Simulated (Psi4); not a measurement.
# USCAN/cc-pVDZ-F12 (sweep point 1) run of SiHOF2 (SMILES O[Si](F)F)

Aim: the vertical ionisation energy of SiHOF2 at USCAN/cc-pVDZ-F12 (sweep point 1), from 2 runs. 

The results are computed with Psi4 1.11.

## (1) The molecule

SiHOF2: 5 atoms, total charge 0, spin state doublet. SMILES: `O[Si](F)F`. The coordinates come from a PBE0-D4/def2-TZVP relaxation. This is one conformer, not always the lowest.

Bond lengths: O1–Si2 1.627 Å, Si2–F3 1.584 Å, Si2–F4 1.592 Å, O1–H5 0.959 Å. Angles: O1–Si2–F3 105.6°, O1–Si2–F4 111.0°, F3–Si2–F4 107.4°, Si2–O1–H5 118.5°.

## (2) The energy at USCAN/cc-pVDZ-F12 (sweep point 1)

File job.dat:

```
memory 1600 mb

molecule system {
  0 2
  O      0.27363234     2.05583305    -0.40459036
  Si    -0.16421720    -0.69126182     0.90442292
  F      2.57399595    -1.76500420     1.45981343
  F     -1.50611172    -2.59138143    -1.00344457
  H     -1.17748835     2.99181440    -0.95620142
  units bohr
  symmetry c1
}

set {
  basis cc-pVDZ-F12
  reference uks
  puream true
  scf_type pk
  dft_radial_points 99
  dft_spherical_points 590
  maxiter 150
}

energy("scan")
```

Started as:

```
psi4 -i job.dat -o job.out -n 1
```

job.out:

```text
[...]
  Running in c1 symmetry.
[...]
  Nuclear repulsion =  177.109287805460980
[...]
  Multiplicity = 2
[...]
  Nalpha       = 21
  Nbeta        = 20
[...]
    Number of basis functions: 138
[...]
   @UKS iter   1:  -564.92033269753915   -2.51247e-01   6.86339e-03 ADIIS/DIIS
[...]
   @UKS iter  10:  -565.20414858305787   -2.62254e-08   4.16228e-07 DIIS
[...]
   @S^2 Observed:                7.520064883E-01
[...]
    Orbital Energies [Eh]
    ---------------------
    Alpha Occupied:
       1A    -65.927867     2A    -24.503373     3A    -24.502625
       4A    -18.992122     5A     -5.287948     6A     -3.632223
       7A     -3.631796     8A     -3.630431     9A     -1.184845
      10A     -1.167707    11A     -1.015172    12A     -0.568763
      13A     -0.505692    14A     -0.474198    15A     -0.442264
      16A     -0.425484    17A     -0.409907    18A     -0.398322
      19A     -0.381294    20A     -0.342407    21A     -0.229253
    Alpha Virtual:
      22A     -0.012960    23A      0.007241    24A      0.019153
      25A      0.046421    26A      0.061505    27A      0.076759
[...]
  @UKS Final Energy:  -565.20414858305787
   => Energetics <=
    Nuclear Repulsion Energy =            177.1092878054609798
    One-Electron Energy =               -1137.0367963250157572
    Two-Electron Energy =                 445.6477401811462755
    DFT Exchange-Correlation Energy =     -50.9243802446493703
    Empirical Dispersion Energy =           0.0000000000000000
    VV10 Nonlocal Energy =                  0.0000000000000000
    Total Energy =                       -565.2041485830578722
[...]
 Multipole Moments:
 ------------------------------------------------------------------------------------
     Multipole            Electronic (a.u.)      Nuclear  (a.u.)        Total (a.u.)
 ------------------------------------------------------------------------------------
 L = 1.  Multiply by 2.5417464519 to convert [e a0] to [Debye]
 Dipole X            :          0.3223078           -1.0073125           -0.6850046
 Dipole Y            :         -2.6411728            3.2666125            0.6254397
 Dipole Z            :          0.5690149           -0.5366228            0.0323922
 Magnitude           :                                                    0.9281462
[...]
```

Run time: 53 s. Hardware: 1 thread of Intel Xeon Platinum 8488C (Sapphire Rapids), shared host; peak memory 1.2 GiB.

## (3) The singlet cation

File job.inp:

```
memory 1600 MB

molecule mol {
  1 1
  O      0.27363234     2.05583305    -0.40459036
  Si    -0.16421720    -0.69126182     0.90442292
  F      2.57399595    -1.76500420     1.45981343
  F     -1.50611172    -2.59138143    -1.00344457
  H     -1.17748835     2.99181440    -0.95620142
  units bohr
  symmetry c1
}

set basis cc-pVDZ-F12
set puream true
set scf_type pk
set dft_radial_points 99
set dft_spherical_points 590

result = energy("scan")
```

Started as:

```
psi4 -n 1 job.inp job.out
```

job.out:

```text
[...]
  Running in c1 symmetry.
[...]
  Nuclear repulsion =  177.109287805460980
[...]
  Multiplicity = 1
[...]
  Nalpha       = 20
  Nbeta        = 20
[...]
    Number of basis functions: 138
[...]
   @RKS iter   1:  -564.57033341721876    9.87523e-02   6.51917e-03 DIIS/ADIIS
[...]
   @RKS iter  10:  -564.84379689475179   -1.49489e-08   5.58076e-07 DIIS
[...]
    Orbital Energies [Eh]
    ---------------------
    Doubly Occupied:
       1A    -66.267949     2A    -24.776748     3A    -24.773096
       4A    -19.274420     5A     -5.621623     6A     -3.968613
       7A     -3.962879     8A     -3.961549     9A     -1.445962
      10A     -1.427802    11A     -1.280462    12A     -0.829874
      13A     -0.763806    14A     -0.730129    15A     -0.697326
      16A     -0.680279    17A     -0.664262    18A     -0.652185
      19A     -0.639408    20A     -0.601339
[...]
  @RKS Final Energy:  -564.84379689475179
   => Energetics <=
    Nuclear Repulsion Energy =            177.1092878054609798
    One-Electron Energy =               -1125.4950239376648824
    Two-Electron Energy =                 434.0871873694773058
    DFT Exchange-Correlation Energy =     -50.5452481320252645
    Empirical Dispersion Energy =           0.0000000000000000
    VV10 Nonlocal Energy =                  0.0000000000000000
    Total Energy =                       -564.8437968947517902
[...]
 Multipole Moments:
 ------------------------------------------------------------------------------------
     Multipole            Electronic (a.u.)      Nuclear  (a.u.)        Total (a.u.)
 ------------------------------------------------------------------------------------
 L = 1.  Multiply by 2.5417464519 to convert [e a0] to [Debye]
 Dipole X            :         -0.3134127           -1.0073125           -1.3207252
 Dipole Y            :         -2.2681057            3.2666125            0.9985068
 Dipole Z            :          1.3550085           -0.5366228            0.8183857
 Magnitude           :                                                    1.8469126
[...]
```

Run time: 41 s. Hardware: 1 thread of Intel Xeon Platinum 8488C (Sapphire Rapids), shared host; peak memory 1.2 GiB.

## (4) Summary of results

At USCAN/cc-pVDZ-F12 (sweep point 1):

| quantity | value |
| --- | --- |
| doublet SiHOF2: total energy | -565.20415 Eh |
| doublet SiHOF2: dipole moment | 2.36 D |
| doublet SiHOF2: HOMO energy (highest over α and β) | -6.24 eV |
| doublet SiHOF2: LUMO energy (lowest over α and β) | -3.40 eV |
| doublet SiHOF2: ⟨S²⟩ | 0.752 |
| singlet cation: total energy | -564.84380 Eh |
| singlet cation: HOMO energy | -16.36 eV |
| singlet cation: LUMO energy | -12.92 eV |
| singlet cation: HOMO–LUMO gap | 3.44 eV |
| vertical ionisation energy (to the singlet cation) | 9.806 eV |

**Reading.** The vertical ionisation energy comes to 9.81 eV (946 kJ/mol). Only the singlet of the ionised species was computed; a triplet could lie lower.
